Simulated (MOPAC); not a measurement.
# InHCl2O (SMILES [OH][In]([Cl])[Cl]) at PM3

Aim: the adiabatic ionisation energy of InHCl2O at PM3, from 2 runs. 

The results are computed with MOPAC 23.2.5.

8 further runs of the same task are left out: 2 that didn't finish, 6 set aside as unsound or not needed.

## 1. The molecule

The species is InHCl2O (5 atoms), meant as a singlet with charge 0. As SMILES, `[OH][In]([Cl])[Cl]`. All atoms were displaced at random from a relaxed shape. The run starts from this shape.

Bond lengths: O1–In2 1.975 Å, In2–Cl3 2.315 Å, In2–Cl4 2.288 Å, O1–H5 0.954 Å. Angles: O1–In2–Cl3 119.7°, O1–In2–Cl4 120.1°, Cl3–In2–Cl4 120.2°, In2–O1–H5 111.6°.

## 2. A geometry optimisation at PM3

Input file run.mop:

```
PM3 CYCLES=300 GRADIENTS MULLIK DISP GNORM=0.01 AUX(PRECISION=9) THREADS=1
Cl2HInO, PM3
[OH][In]([Cl])[Cl]
O -0.352297 1 1.525192 1 -0.133729 1
In -0.084450 1 -0.431583 1 -0.112896 1
Cl 1.726018 1 -1.327893 1 1.017488 1
Cl -1.570622 1 -1.805043 1 -1.180405 1
H 0.332662 1 1.978249 1 0.351819 1
```

On the command line:

```console
mopac run.mop
```

run.out:

```text
MOPAC v23.2.5
PM3 CALCULATION RESULTS
[...]
 *  GNORM      - EXIT WHEN GRADIENT NORM DROPS BELOW 0.010
[...]
           Empirical Formula: H O In Cl2  =     5 atoms
      MOLECULAR POINT GROUP   :   Cs
[...]
 CYCLE:     1 TIME:   0.000 TIME LEFT:  2.00D  GRAD.:    45.010 HEAT: -79.42737
[...]
 CYCLE:    31 TIME:   0.000 TIME LEFT:  2.00D  GRAD.:     0.009 HEAT: -80.75711
[...]
     SCF FIELD WAS ACHIEVED
[...]
                              SUM =        -80.75711 KCAL/MOL = FINAL HEAT OF FORMATION
          TOTAL ENERGY            =       -998.15388 EV
          ELECTRONIC ENERGY       =      -1954.73957 EV
          CORE-CORE REPULSION     =        956.58570 EV
          COSMO AREA              =        127.53 SQUARE ANGSTROMS
          COSMO VOLUME            =        112.82 CUBIC ANGSTROMS
          GRADIENT NORM           =          0.00919          =       0.00411 PER ATOM
          IONIZATION POTENTIAL    =         10.828150 EV
          HOMO LUMO ENERGIES (EV) =        -10.828 -2.587
          NO. OF FILLED LEVELS    =         12
          MOLECULAR WEIGHT        =        202.7333         POINT GROUP:  Cs
[...]
                             CARTESIAN COORDINATES
   1    O       -0.406319911     1.500552473    -0.175950086
   2   In       -0.047865388    -0.477753696    -0.086500126
   3   Cl        1.741704106    -1.332776340     1.025735069
   4   Cl       -1.590396792    -1.720635705    -1.191474757
   5    H        0.181670766     2.097567905     0.255046051
           Empirical Formula: H O In Cl2  =     5 atoms
      MOLECULAR POINT GROUP   :   Cs
[...]
              NET ATOMIC CHARGES AND DIPOLE CONTRIBUTIONS
  ATOM NO.   TYPE          CHARGE      No. of ELECS.   s-Pop       p-Pop
    1          O          -0.401116        6.4011     1.76568     4.63543
    2         In           0.180307        2.8197     1.11695     1.70274
    3         Cl          -0.024952        7.0250     1.96650     5.05845
    4         Cl           0.037066        6.9629     1.96668     4.99626
    5          H           0.208695        0.7913     0.79130
 DIPOLE           X         Y         Z       TOTAL
 POINT-CHG.     0.432    -1.349     0.185     1.428
 HYBRID         0.326     1.367     0.316     1.440
 SUM            0.758     0.018     0.500     0.908
[...]
 * JOB ENDED NORMALLY *
[...]
```

Run time: 0.04 s. Hardware: 1 thread of Intel Xeon 6975P-C (Granite Rapids), shared host.

Step by step:

```csv
step,energy from the first frame kept (eV),largest force (eV/Å)
0,0.0000,1.4059
2,-0.0210,1.0312
4,-0.0444,0.1580
6,-0.0491,0.1015
8,-0.0510,0.0684
10,-0.0534,0.0745
12,-0.0556,0.0668
14,-0.0564,0.0558
16,-0.0571,0.0326
18,-0.0574,0.0131
20,-0.0576,0.0129
22,-0.0577,0.0025
24,-0.0577,0.0025
26,-0.0577,0.0036
28,-0.0577,0.0004
30,-0.0577,0.0002
```

After the run. Bond lengths: O1–In2 2.013 Å, In2–Cl3 2.274 Å, In2–Cl4 2.268 Å, O1–H5 0.942 Å. Angles: O1–In2–Cl3 122.1°, O1–In2–Cl4 113.3°, Cl3–In2–Cl4 124.6°, In2–O1–H5 119.4°.

## 3. The doublet cation: a geometry optimisation at PM3

Input file mol.mop:

```
PM3 CYCLES=300 CHARGE=1 DISP DOUBLET GNORM=0.05 UHF THREADS=1 AUX(PRECISION=6)
Cl2HInO, PM3

O     -0.406320 1     1.500552 1    -0.175950 1
In    -0.047865 1    -0.477754 1    -0.086500 1
Cl     1.741704 1    -1.332776 1     1.025735 1
Cl    -1.590397 1    -1.720636 1    -1.191475 1
H      0.181671 1     2.097568 1     0.255046 1
```

On the command line:

```console
mopac mol.mop
```

mol.out:

```text
MOPAC v23.2.5
PM3 CALCULATION RESULTS
[...]
 *  GNORM      - EXIT WHEN GRADIENT NORM DROPS BELOW 0.050
[...]
           Empirical Formula: H O In Cl2  =     5 atoms
      MOLECULAR POINT GROUP   :   Cs
[...]
 CYCLE:     1 TIME:   0.000 TIME LEFT:  2.00D  GRAD.:    62.370 HEAT:  164.7433
[...]
 CYCLE:    40 TIME:   0.000 TIME LEFT:  2.00D  GRAD.:     0.024 HEAT:  155.6556
[...]
     SCF FIELD WAS ACHIEVED
[...]
                              SUM =        155.65562 KCAL/MOL = FINAL HEAT OF FORMATION
          TOTAL ENERGY            =       -987.90205 EV
          ELECTRONIC ENERGY       =      -1911.32004 EV
          CORE-CORE REPULSION     =        923.41799 EV
          COSMO AREA              =        131.25 SQUARE ANGSTROMS
          COSMO VOLUME            =        116.78 CUBIC ANGSTROMS
          GRADIENT NORM           =          0.02369          =       0.01059 PER ATOM
          IONIZATION POTENTIAL    =         15.448891 EV
          ALPHA SOMO LUMO (EV)    =        -15.449 -7.608
          BETA  SOMO LUMO (EV)    =        -15.450 -9.298
          NO. OF ALPHA ELECTRONS  =         12
          NO. OF BETA  ELECTRONS  =         11
          MOLECULAR WEIGHT        =        202.7333         POINT GROUP:  Cs
[...]
                             CARTESIAN COORDINATES
   1    O       -0.225702657     1.575998453    -0.064678001
   2   In       -0.231065164    -0.400966426    -0.204358614
   3   Cl        1.881975799    -1.366368086     1.138791293
   4   Cl       -1.558681408    -1.879871764    -1.189052876
   5    H        0.397375019     2.121028772     0.384771787
           Empirical Formula: H O In Cl2  =     5 atoms
      MOLECULAR POINT GROUP   :   Cs
[...]
              NET ATOMIC CHARGES AND DIPOLE CONTRIBUTIONS
  ATOM NO.   TYPE          CHARGE      No. of ELECS.   s-Pop       p-Pop
    1          O          -0.354974        6.3550     1.74811     4.60686
    2         In           0.253450        2.7466     1.19245     1.55410
    3         Cl           0.459456        6.5405     1.98001     4.56054
    4         Cl           0.390550        6.6094     1.96878     4.64067
    5          H           0.251518        0.7485     0.74848
 DIPOLE           X         Y         Z       TOTAL
 POINT-CHG.     2.246    -3.985     1.222     4.735
 HYBRID         0.801     1.868     0.659     2.137
 SUM            3.047    -2.117     1.881     4.160
[...]
                    (S**2)  =    0.750254
[...]
 * JOB ENDED NORMALLY *
[...]
```

It took 0.06 s on 1 thread of Intel Xeon 6975P-C (Granite Rapids), shared host.

The path in brief:

| step | energy from the first frame kept (eV) | largest force (eV/Å) |
| --- | --- | --- |
| 0 | 0.0000 | 2.0887 |
| 2 | -0.1974 | 3.1548 |
| 4 | -0.3334 | 1.2325 |
| 6 | -0.3626 | 0.2268 |
| 8 | -0.3707 | 0.6328 |
| 10 | -0.3818 | 0.1162 |
| 12 | -0.3851 | 0.0654 |
| 14 | -0.3880 | 0.1339 |
| 16 | -0.3918 | 0.0683 |
| 18 | -0.3921 | 0.0322 |
| 20 | -0.3927 | 0.0587 |
| 22 | -0.3940 | 0.0225 |
| 24 | -0.3940 | 0.0119 |
| 26 | -0.3941 | 0.0082 |
| 28 | -0.3941 | 0.0038 |
| 30 | -0.3941 | 0.0043 |
| 32 | -0.3941 | 0.0019 |
| 34 | -0.3941 | 0.0023 |
| 36 | -0.3941 | 0.0016 |
| 38 | -0.3941 | 0.0017 |
| 39 | -0.3941 | 0.0009 |

After the run. Bond lengths: O1–In2 1.982 Å, In2–Cl3 2.683 Å, In2–Cl4 2.218 Å, O1–H5 0.942 Å. Angles: O1–In2–Cl3 108.8°, O1–In2–Cl4 134.3°, Cl3–In2–Cl4 117.0°, In2–O1–H5 127.8°.

## 4. What came out

Level: PM3.

| quantity | value |
| --- | --- |
| run 1, PM3: total energy at the end | -36.68148 Eh |
| run 1, PM3: dipole moment | 0.91 D |
| run 1, PM3: HOMO energy | -10.83 eV |
| run 1, PM3: LUMO energy | -2.59 eV |
| run 1, PM3: HOMO–LUMO gap | 8.24 eV |
| run 1, PM3: heat of formation | -80.8 kcal/mol |
| doublet cation: total energy at the end | -36.30473 Eh |
| doublet cation: HOMO energy (over α and β) | -15.45 eV |
| doublet cation: LUMO energy (over α and β) | -9.30 eV |
| doublet cation: heat of formation | 155.7 kcal/mol |
| doublet cation: ⟨S²⟩ | 0.750 |
| adiabatic ionisation energy (to the doublet cation, no zero-point term) | 10.252 eV |

In words: The adiabatic ionisation energy (to the doublet cation, no zero-point term) is 10.25 eV (236 kcal/mol). The optimisation (run 1, PM3) took 30 steps and changed the energy by -0.058 eV. Mulliken charges (run 1, PM3) run from -0.42 on O1 to +0.43 on In2. The optimisation (doublet cation) took 39 steps and changed the energy by -0.394 eV.
